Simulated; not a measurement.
# AlCd: which structure is lowest, part 2 of 3

Aim: relax 2 candidate structures of AlCd by the same steps and rank them by energy.

DFT PBE, scalar-relativistic, plane waves, PAW.

### 7 Rough relaxation on the coarse mesh (candidate B)


input.yaml reads:

```yaml
crystal:
  lattice:
    - [10.39689567, 0.0, 0.0]
    - [0.0, 3.6349299996, 0.0]
    - [0.0, 0.0, 4.2822463009]
  atoms:
    - { symbol: Al, position: [0.121, 0.25, 0.106] }
    - { symbol: Al, position: [0.879, 0.75, 0.894] }
    - { symbol: Al, position: [0.379, 0.75, 0.606] }
    - { symbol: Al, position: [0.621, 0.25, 0.394] }
    - { symbol: Cd, position: [0.852, 0.25, 0.503] }
    - { symbol: Cd, position: [0.148, 0.75, 0.497] }
    - { symbol: Cd, position: [0.648, 0.75, 0.003] }
    - { symbol: Cd, position: [0.352, 0.25, 0.997] }
basis:
  ecutwfc: 420
kpoints:
  mp_grid: { grid: [2, 6, 4] }
hamiltonian:
  xc: pbe
scf:
  occupations: { method: gaussian, width: 0.1 }
  lower_state_search: "off"
output:
  forces: true
  stress: true
  eigenvalues: true
relax:
  adjacent_minimum: "off"
  f_tol: 0.04
  max_steps: 70
  cell: { stress_tol: 0.4 }
```

The run is started by

```bash
$ dft run input.yaml --threads 1 --pin off --max-ram 2560MiB --backend cpu --events-out ev --progress --plain --runs-dir out
```

Log:

```text
Warning: RAYON_NUM_THREADS=1 ignored (pool sized by the plan → 1); use --threads N
Engine: dft, aarch64-unknown-linux-gnu
Pseudopotentials: kind: paw
Pseudopotential: Al, paw, valence charge 3, recommended cutoff 420 eV (normal), Al.paw
Pseudopotential: Cd, paw, valence charge 20, recommended cutoff 420 eV (normal), Cd.paw
Functional definition: PBE
  parameter kappa = 0.804
  parameter beta = 0.06672455060314922
  exchange = pbe_x(kappa = kappa, mu = beta*pi^2/3)
  correlation = pbe_c(beta = beta)
Crystal: 8 atoms, lattice volume = 161.835 Å³
Basis set: ecut = 420 eV, 3161 PW (Γ), exchange–correlation on 144×50×60 points (8 copies of the dense FFT grid, shifted against one another)
Bands: 56, of which v1, the nominal top of the filled ones, is band 46 counted from 1 (45 counted from 0)
Symmetry: 8 space group operations
Space group: Pnma (ITA 62), of the structure as read, at distance tolerance 5.4e-5 Å
k-points: 24 of 48
Non-local potential: Al, projectors of the file, l = 0: 2, l = 1: 2, l = 2: 1
Non-local potential: Cd, projectors of the file, l = 0: 3, l = 1: 2, l = 2: 2, l = 3: 1
PAW form: soft (Blöchl's): semilocal exchange-correlation on the pseudo side does not see the compensation charge
PAW one-centre angular grid: Al, 110 points (default); XC on 64 Gauss nodes
PAW one-centre angular grid: Cd, 590 points (default); XC on 64 Gauss nodes
Initial density: superposition of atomic densities (neutral atoms: chi_scale 0, normalization atom), corrected by the library's trained network
Initial wavefunctions: pseudopotential atomic-orbital guess
Functional: x = pbe(κ = 0.804, μ = 0.2195149727645171), c = pbe(β = 0.06672455060314922)
SCF iter   1: F=—  HF=-35162.560188 eV  |F-HF|=—  |Δ(HF+E_count)|=         —  Δρ=2.42e-3  dr2=1.95e-2  ethr=1.77e-3  ⟨swp⟩=7.6  Hψ=5205  notcnv=0
preconditioner: auto → Resta (q_TF=auto, 2.483 Å⁻¹)  ε∞=5.9  [insulator: Δε(μ)=0.111 eV  Ē_g=10.215 eV  σ=0.100 eV  W_gap=0.55  n_scr=44 (ndim 8)  ℏωp=22.6 eV  f_vac=0.000  D(μ)=3.39/eV (n_scr^D=22)  ε∞_Penn≈5.9]
SCF iter   2: F=—  HF=-35162.559188 eV  |F-HF|=—  |Δ(HF+E_count)|=   9.99e-4  Δρ=1.13e-3  dr2=3.38e-3  ethr=2.12e-5  ⟨swp⟩=2.5  Hψ=2200  notcnv=0
SCF iter   3: F=—  HF=-35162.558611 eV  |F-HF|=—  |Δ(HF+E_count)|=   5.77e-4  Δρ=3.63e-4  dr2=2.87e-4  ethr=3.68e-6  ⟨swp⟩=2.0  Hψ=1439  notcnv=0
SCF iter   4: F=—  HF=-35162.558584 eV  |F-HF|=—  |Δ(HF+E_count)|=   2.64e-5  Δρ=6.90e-5  dr2=8.64e-6  ethr=3.12e-7  ⟨swp⟩=2.3  Hψ=1644  notcnv=0
SCF iter   5: F=—  HF=-35162.558590 eV  |F-HF|=—  |Δ(HF+E_count)|=   5.66e-6  Δρ=1.18e-5  dr2=2.65e-7  ethr=9.39e-9  ⟨swp⟩=2.1  Hψ=1563  notcnv=0
SCF iter   6: F=-35162.558590 eV  HF=-35162.558590 eV  |F-HF|=2.16e-9  |Δ(HF+E_count)|=   3.15e-8  Δρ=3.01e-6  dr2=1.11e-8  ethr=1.09e-10  ⟨swp⟩=8.7  Hψ=5198  notcnv=0
SCF 1 converged in 6 iterations: F = -35162.558590 eV  dr2 = 1.11e-8
relax step   1: F+E_penalty+E_count = -35162.55859015 eV  Δ(F+E_penalty+E_count) = +0.000e0 eV  max|allowed force component| = 2.493e0 eV/Å  Δτ_max = 0.0000 Å  P = +12.638 GPa  Ω = 161.835 Å³  (6 SCF iters, dr2 threshold 1.00e-7 eV, accepted)
Crystal: 8 atoms, lattice volume = 164.715 Å³
Basis set: ecut = 420 eV, 3249 PW (Γ), exchange–correlation on 144×50×60 points (8 copies of the dense FFT grid, shifted against one another)
Initial density: handed on by an earlier stage of this run
Initial wavefunctions: those handed on with the density
iter 1 solved again at ethr=2.61e-4 eV; its pass at ethr=3.10e-3 eV (dr2=2.40e-1 eV) is discarded
SCF iter   1: F=—  HF=-35165.413958 eV  |F-HF|=—  |Δ(HF+E_count)|=         —  Δρ=9.21e-3  dr2=2.43e-1  ethr=2.61e-4  ⟨swp⟩=1.2  Hψ=6651  notcnv=0
preconditioner: auto → Kerker (q_TF=auto, 2.476 Å⁻¹)  [metal: Δε(μ)=0.100 eV  Ē_g=10.090 eV  σ=0.100 eV  W_gap=0.46  n_scr=44 (ndim 8)  ℏωp=22.4 eV  f_vac=0.000  D(μ)=2.51/eV (n_scr^D=10)]
SCF iter   2: F=—  HF=-35165.373726 eV  |F-HF|=—  |Δ(HF+E_count)|=   4.02e-2  Δρ=5.10e-3  dr2=1.01e-1  ethr=2.61e-4  ⟨swp⟩=1.0  Hψ=1344  notcnv=0
SCF iter   3: F=—  HF=-35165.351128 eV  |F-HF|=—  |Δ(HF+E_count)|=   2.26e-2  Δρ=1.33e-3  dr2=7.17e-3  ethr=1.10e-4  ⟨swp⟩=2.0  Hψ=1554  notcnv=0
SCF iter   4: F=—  HF=-35165.349596 eV  |F-HF|=—  |Δ(HF+E_count)|=   1.53e-3  Δρ=4.61e-4  dr2=4.88e-4  ethr=7.80e-6  ⟨swp⟩=2.5  Hψ=2007  notcnv=0
SCF iter   5: F=—  HF=-35165.349360 eV  |F-HF|=—  |Δ(HF+E_count)|=   2.36e-4  Δρ=1.47e-4  dr2=5.73e-5  ethr=5.30e-7  ⟨swp⟩=2.0  Hψ=2064  notcnv=0
SCF iter   6: F=—  HF=-35165.349356 eV  |F-HF|=—  |Δ(HF+E_count)|=   3.79e-6  Δρ=4.14e-5  dr2=3.79e-6  ethr=6.23e-8  ⟨swp⟩=2.0  Hψ=1998  notcnv=0
SCF iter   7: F=-35165.349357 eV  HF=-35165.349357 eV  |F-HF|=7.98e-9  |Δ(HF+E_count)|=   4.71e-7  Δρ=1.01e-5  dr2=1.43e-7  ethr=8.70e-10  ⟨swp⟩=6.5  Hψ=5138  notcnv=0
SCF 2 converged in 7 iterations: F = -35165.349357 eV  dr2 = 1.43e-7
relax step   2: F+E_penalty+E_count = -35165.34935661 eV  Δ(F+E_penalty+E_count) = -2.791e0 eV  max|allowed force component| = 1.018e0 eV/Å  Δτ_max = 0.1945 Å  P = +4.816 GPa  Ω = 164.715 Å³  energy of the carried Pulay correction = -1.013e-3 eV  (7 SCF iters, dr2 threshold 8.00e-7 eV, accepted)
Crystal: 8 atoms, lattice volume = 164.215 Å³
Basis set: ecut = 420 eV, 3245 PW (Γ), exchange–correlation on 144×50×60 points (8 copies of the dense FFT grid, shifted against one another)
iter 1 solved again at ethr=2.59e-4 eV; its pass at ethr=3.10e-3 eV (dr2=2.38e-1 eV) is discarded
SCF iter   1: F=—  HF=-35166.184669 eV  |F-HF|=—  |Δ(HF+E_count)|=         —  Δρ=7.67e-3  dr2=2.41e-1  ethr=2.59e-4  ⟨swp⟩=1.0  Hψ=6423  notcnv=0
preconditioner: auto → Kerker (q_TF=auto, 2.477 Å⁻¹)  [metal: Δε(μ)=0.119 eV  Ē_g=9.973 eV  σ=0.100 eV  W_gap=0.48  n_scr=44 (ndim 8)  ℏωp=22.4 eV  f_vac=0.000  D(μ)=2.68/eV (n_scr^D=12)]
SCF iter   2: F=—  HF=-35166.148816 eV  |F-HF|=—  |Δ(HF+E_count)|=   3.59e-2  Δρ=4.79e-3  dr2=1.07e-1  ethr=2.59e-4  ⟨swp⟩=1.0  Hψ=1344  notcnv=0
preconditioner: auto → Resta (q_TF=auto, 2.477 Å⁻¹)  ε∞=6.1  [insulator: Δε(μ)=0.136 eV  Ē_g=9.973 eV  σ=0.100 eV  W_gap=0.57  n_scr=44 (ndim 8)  ℏωp=22.4 eV  f_vac=0.000  D(μ)=2.24/eV (n_scr^D=6)  ε∞_Penn≈6.1]
SCF iter   3: F=—  HF=-35166.122880 eV  |F-HF|=—  |Δ(HF+E_count)|=   2.59e-2  Δρ=9.00e-4  dr2=1.19e-3  ethr=1.16e-4  ⟨swp⟩=2.5  Hψ=2056  notcnv=0
SCF iter   4: F=—  HF=-35166.122738 eV  |F-HF|=—  |Δ(HF+E_count)|=   1.42e-4  Δρ=4.17e-4  dr2=2.57e-4  ethr=1.30e-6  ⟨swp⟩=2.3  Hψ=2385  notcnv=0
SCF iter   5: F=—  HF=-35166.122559 eV  |F-HF|=—  |Δ(HF+E_count)|=   1.79e-4  Δρ=1.00e-4  dr2=2.04e-5  ethr=2.80e-7  ⟨swp⟩=2.0  Hψ=2049  notcnv=0
SCF iter   6: F=—  HF=-35166.122560 eV  |F-HF|=—  |Δ(HF+E_count)|=   7.60e-7  Δρ=3.09e-5  dr2=1.59e-6  ethr=2.21e-8  ⟨swp⟩=2.2  Hψ=2048  notcnv=0
SCF iter   7: F=-35166.122560 eV  HF=-35166.122560 eV  |F-HF|=2.86e-8  |Δ(HF+E_count)|=   1.18e-7  Δρ=5.35e-6  dr2=4.74e-8  ethr=8.70e-10  ⟨swp⟩=6.3  Hψ=4897  notcnv=0
SCF 3 converged in 7 iterations: F = -35166.122560 eV  dr2 = 4.74e-8
relax step   3: F+E_penalty+E_count = -35166.12256018 eV  Δ(F+E_penalty+E_count) = -7.732e-1 eV  max|allowed force component| = 1.645e-1 eV/Å  Δτ_max = 0.1954 Å  P = +3.568 GPa  Ω = 164.215 Å³  energy of the carried Pulay correction = -8.381e-4 eV  (7 SCF iters, dr2 threshold 8.00e-7 eV, accepted)
[... 12 lines left out ...]
relax step   4: F+E_penalty+E_count = -35166.26461479 eV  Δ(F+E_penalty+E_count) = -1.421e-1 eV  max|allowed force component| = 1.029e-1 eV/Å  Δτ_max = 0.0323 Å  P = +0.414 GPa  Ω = 173.184 Å³  energy of the carried Pulay correction = -3.889e-3 eV  (6 SCF iters, dr2 threshold 8.00e-7 eV, accepted)
[... 12 lines left out ...]
relax step   5: F+E_penalty+E_count = -35166.36856162 eV  Δ(F+E_penalty+E_count) = -1.039e-1 eV  max|allowed force component| = 3.840e-2 eV/Å  Δτ_max = 0.1608 Å  P = -0.594 GPa  Ω = 175.902 Å³  energy of the carried Pulay correction = -4.782e-3 eV  (7 SCF iters, dr2 threshold 8.00e-7 eV, accepted)
[... 12 lines left out ...]
relax step   6: F+E_penalty+E_count = -35166.28725625 eV  Δ(F+E_penalty+E_count) = +8.131e-2 eV  max|allowed force component| = 1.667e-1 eV/Å  Δτ_max = 0.1952 Å  P = -0.574 GPa  Ω = 175.820 Å³  energy of the carried Pulay correction = -4.755e-3 eV  (7 SCF iters, dr2 threshold 8.00e-7 eV, rejected (line search))
[... 13 lines left out ...]
relax step   7: F+E_penalty+E_count = -35166.38284546 eV  Δ(F+E_penalty+E_count) = -1.428e-2 eV  max|allowed force component| = 3.398e-2 eV/Å  Δτ_max = 0.0360 Å  P = -0.094 GPa  Ω = 174.311 Å³  energy of the carried Pulay correction = -4.261e-3 eV  (8 SCF iters, accepted)
[... 11 lines left out ...]
relax step   8: F+E_penalty+E_count = -35166.39069521 eV  Δ(F+E_penalty+E_count) = -7.850e-3 eV  max|allowed force component| = 1.971e-2 eV/Å  Δτ_max = 0.0093 Å  P = +0.020 GPa  Ω = 173.924 Å³  energy of the carried Pulay correction = -4.133e-3 eV  (5 SCF iters, dr2 threshold 8.00e-7 eV, accepted)
Basis set: ecut = 420 eV, 3391 PW (Γ), exchange–correlation on 144×60×60 points (8 copies of the dense FFT grid, shifted against one another)
Initial wavefunctions: pseudopotential atomic-orbital guess (no wavefunctions were taken with the density)
iter 1 solved again at ethr=3.39e-8 eV; its pass at ethr=3.10e-3 eV (dr2=3.12e-5 eV) is discarded
SCF iter   1: F=—  HF=-35166.400999 eV  |F-HF|=—  |Δ(HF+E_count)|=         —  Δρ=1.75e-4  dr2=6.40e-6  ethr=3.39e-8  ⟨swp⟩=3.1  Hψ=8412  notcnv=0
preconditioner: auto → Kerker (q_TF=auto, 2.454 Å⁻¹)  [metal: Δε(μ)=0.141 eV  Ē_g=9.775 eV  σ=0.100 eV  W_gap=0.49  n_scr=48 (ndim 8)  ℏωp=21.8 eV  f_vac=0.000  D(μ)=1.82/eV (n_scr^D=4)]
SCF iter   2: F=—  HF=-35166.401116 eV  |F-HF|=—  |Δ(HF+E_count)|=   1.17e-4  Δρ=9.30e-5  dr2=1.81e-6  ethr=6.96e-9  ⟨swp⟩=2.5  Hψ=1910  notcnv=0
SCF iter   3: F=—  HF=-35166.401129 eV  |F-HF|=—  |Δ(HF+E_count)|=   1.27e-5  Δρ=7.93e-6  dr2=3.94e-8  ethr=1.96e-9  ⟨swp⟩=2.0  Hψ=2064  notcnv=0
SCF iter   4: F=—  HF=-35166.401129 eV  |F-HF|=—  |Δ(HF+E_count)|=   5.27e-8  Δρ=1.88e-6  dr2=8.27e-9  ethr=5.57e-12  ⟨swp⟩=5.3  Hψ=4664  notcnv=0
SCF iter   5: F=-35166.401129 eV  HF=-35166.401129 eV  |F-HF|=4.73e-10  |Δ(HF+E_count)|=  4.58e-10  Δρ=4.82e-7  dr2=1.07e-9  ethr=5.57e-12  ⟨swp⟩=4.0  Hψ=3822  notcnv=0
SCF 9 converged in 5 iterations: F = -35166.401129 eV  dr2 = 1.07e-9
relax step   9: F+E_penalty+E_count = -35166.40112863 eV  Δ(F+E_penalty+E_count) = -1.043e-2 eV  max|allowed force component| = 1.960e-2 eV/Å  Δτ_max = 0.0000 Å  P = +0.105 GPa  Ω = 173.924 Å³  stress off target by 3.15e-1 GPa  SCF on the basis re-selected at this cell (its energy is not comparable with the rows above)  (5 SCF iters)
basis re-selected at this cell: Δ(F+E_penalty+E_count) = -1.043e-2 eV, ΔP = +0.085 GPa vs the last step (what re-selecting the basis moved, of the pressure what is left beyond the Pulay correction that the steps carried, after the strain that the cell walked since its last selection, with what the two solves' SCF thresholds leave and, on support functions, any second-order correction that the steps lacked; it is no measure of the basis error at this ecutwfc). The dense FFT grid was sized anew with the basis: this SCF ran on 72×30×30 points, the steps before it on 72×25×30, so part of this shift can come from that change (see relax.cell in the input reference). This SCF's stress stands 3.15e-1 GPa from its target on what of the cell is left free (relax.cell.stress_tol is 4.00e-1 GPa) and its largest allowed force component is 1.96e-2 eV/Å (relax.f_tol is 4.00e-2 eV/Å): within both
SCF converged after 5 iterations
Free energy (F): -35166.401129 eV
Harris-Foulkes:  -35166.401129 eV  (|F-HF|=4.73e-10)
Internal energy: -35166.392042 eV  (E = F + TS)
E sigma→0 (E₀):  -35166.396585 eV
Entropy (-TS):   -0.009087 eV (-1.136 meV/atom)
Fermi energy:    9.700370 eV
--- Per-component energies (eV) ---
  E_band       = -1877.288575
  E_kinetic    = 2102.409783
  E_local      = -15153.266744  (includes V_loc(G=0)·N_el)
  E_nonlocal   = 170.216534
  E_hartree    = 7084.524232
  E_xc         = -863.559252
  E_vxc        = -999.300741  (∫ρ·V_xc dr)
  E_paw        = -18196.535826  (= ΣΔE_a)
  E_vpaw       = -2166.395052  (= ΣTr[D̂ρ^β])
  E_aug_tail   = 0.000046  (compensation charges beyond the density's cutoff)
  E_ewald      = -10310.180815
  E_smearing   = -0.009087  (= −TS)
  E_closure    = 0.000000  (closes the sum)
  Σ components = -35166.401129   (vs F -35166.401129, Δ=0.00e0)
--- Forces (eV/Å), atoms counted from 1 ---
  atom   1  Al     0.00274063     0.00000000    -0.00238094
  atom   2  Al    -0.00274063     0.00000000     0.00238094
  atom   3  Al    -0.00274063     0.00000000    -0.00238094
  atom   4  Al     0.00274063     0.00000000     0.00238094
  atom   5  Cd     0.01959810     0.00000000     0.00970688
  atom   6  Cd    -0.01959810     0.00000000    -0.00970688
  atom   7  Cd    -0.01959810     0.00000000     0.00970688
  atom   8  Cd     0.01959810     0.00000000    -0.00970688
  max |Σ_I F_I| component: 6.94e-18 eV/Å
--- Stress (GPa, compression-positive) ---
       -0.081571      -0.000000       0.000000
       -0.000000       0.314921       0.000000
        0.000000       0.000000       0.082993
  P = ⅓ Tr σ = 0.1054 GPa (1.054 kbar)
--- Band table (eV; the first three rows and the last of 24) ---
  k-point 0: bands = ["-93.0256", "-93.0255", "-93.0255", "-93.0254", "-54.0816", "-54.0809", "-54.0805", "-54.0798", "-54.0752", "-54.0738", "-54.0734", "-54.0721", "-54.0667", "-54.0665", "-54.0655", "-54.0653", "0.5897", "0.6221", "0.6444", "0.9318", "0.9328", "0.9366", "0.9481", "0.9808", "0.9855", "1.0292", "1.0396", "1.0706", "1.0720", "1.0889", "1.1315", "1.1329", "1.1587", "1.1609", "1.1807", "1.2552", "1.3302", "1.7915", "2.8434", "6.7091", "7.1097", "8.9817", "9.0640", "9.9821", "10.1799", "10.4705", "10.5984", "11.3022", "11.6147", "11.6673", "11.7361", "12.1051", "12.9771", "13.8402", "14.1035", "14.2882"]
  k-point 1: bands = ["-93.0256", "-93.0255", "-93.0255", "-93.0254", "-54.0814", "-54.0807", "-54.0807", "-54.0799", "-54.0750", "-54.0741", "-54.0733", "-54.0723", "-54.0666", "-54.0664", "-54.0657", "-54.0656", "0.6561", "0.7237", "0.7904", "0.9016", "0.9024", "0.9206", "0.9533", "0.9911", "0.9960", "1.0136", "1.0322", "1.0609", "1.0819", "1.1021", "1.1167", "1.1417", "1.1734", "1.2187", "1.2509", "1.3323", "1.3624", "2.4022", "3.3824", "5.9609", "6.8913", "7.3344", "7.5907", "8.1227", "9.6945", "10.4401", "11.2516", "11.4197", "11.6884", "12.2480", "12.3684", "14.0007", "14.6519", "14.6668", "14.7499", "14.9212"]
  k-point 2: bands = ["-93.0255", "-93.0255", "-93.0255", "-93.0255", "-54.0810", "-54.0810", "-54.0803", "-54.0803", "-54.0746", "-54.0746", "-54.0728", "-54.0728", "-54.0662", "-54.0662", "-54.0660", "-54.0660", "0.6942", "0.6942", "0.8603", "0.8603", "0.8702", "0.8702", "0.9833", "0.9833", "0.9855", "0.9855", "1.0840", "1.0840", "1.0885", "1.0885", "1.1148", "1.1148", "1.2058", "1.2058", "1.3080", "1.3080", "2.8687", "2.8687", "4.4531", "4.4531", "5.0566", "5.0566", "9.0727", "9.0727", "9.1703", "9.1703", "10.9766", "10.9766", "12.5253", "12.5253", "13.1486", "13.1486", "14.3128", "14.3128", "14.5139", "14.5139"]
  k-point 23: bands = ["-93.0255", "-93.0255", "-93.0255", "-93.0255", "-54.0811", "-54.0811", "-54.0811", "-54.0811", "-54.0735", "-54.0735", "-54.0735", "-54.0735", "-54.0662", "-54.0662", "-54.0662", "-54.0662", "0.6372", "0.6372", "0.6372", "0.6372", "0.8885", "0.8885", "0.8885", "0.8885", "1.1032", "1.1032", "1.1032", "1.1032", "1.1890", "1.1890", "1.1890", "1.1890", "1.2403", "1.2403", "1.2403", "1.2403", "5.3677", "5.3677", "5.3677", "5.3677", "6.3104", "6.3104", "6.3104", "6.3104", "8.5510", "8.5510", "8.5510", "8.5510", "9.5701", "9.5701", "9.5701", "9.5701", "13.8826", "13.8826", "13.8826", "13.8826"]
--- Relaxed structure (8 steps of the walk, 7 accepted, 1 SCFs on fresh bases) ---
  F+E_penalty+E_count = -35166.40112863 eV   max|allowed force component| = 1.960e-2 eV/Å   (the final SCF, on the basis selected at the relaxed cell)
  cell:  # Å, volume = 173.9239 Å³
    - [10.273131698615998, 0.0, 0.0]
    - [0.0, 4.0658464379488715, 0.0]
    - [0.0, 0.0, 4.163948577179189]
  atoms:
    - { symbol: Al, position: [0.08499367482464237, 0.25, 0.00319947622986301] }
    - { symbol: Al, position: [0.9150063251753574, 0.7500000000000001, 0.996800523770137] }
    - { symbol: Al, position: [0.41500632517535757, 0.7500000000000001, 0.503199476229863] }
    - { symbol: Al, position: [0.5849936748246423, 0.25, 0.49680052377013706] }
    - { symbol: Cd, position: [0.8564670968476251, 0.25, 0.49599427212312536] }
    - { symbol: Cd, position: [0.14353290315237482, 0.7500000000000001, 0.5040057278768747] }
    - { symbol: Cd, position: [0.6435329031523748, 0.7500000000000001, -0.004005727876874659] }
    - { symbol: Cd, position: [0.356467096847625, 0.25, 1.0040057278768748] }
```

It took 2.3 min on 1 thread of Arm Neoverse V1, shared host; peak memory 0.49 GiB.

Step by step:

```csv
step,energy from step 1 (eV/cell),largest force component (eV/Å),pressure (GPa),volume (Å³)
1,0.0000,2.4928,12.64,161.83
2,-2.7908,1.0176,4.82,164.72
3,-3.5640,0.1645,3.57,164.22
4,-3.7060,0.1029,0.41,173.18
5,-3.8100,0.0384,-0.59,175.90
6,-3.7287,0.1667,-0.57,175.82
7,-3.8243,0.0340,-0.09,174.31
8,-3.8321,0.0197,0.02,173.92
9,-3.8425,0.0196,0.11,173.92
```

Step 1 is the start. Step 9 repeats the geometry before it on a plane-wave basis chosen anew for that cell, so its energy need not be comparable with the rows above. Step 6 was tried and not accepted.

|  | before | after | change |
| --- | --- | --- | --- |
| a (Å) | 10.397 | 10.273 | -1.2 % |
| b (Å) | 3.635 | 4.066 | +11.9 % |
| c (Å) | 4.282 | 4.164 | -2.8 % |
| volume (Å³/atom) | 20.23 | 21.74 | +7.5 % |
| shortest distance (Å) | 2.447 | 2.680 | +9.5 % |
| space group (0.01 Å) | Pnma | Pnma | same |

The run keeps the 8 symmetry operations of the start, so it could not have lowered the symmetry.

(Continued in part 3 of 3.)
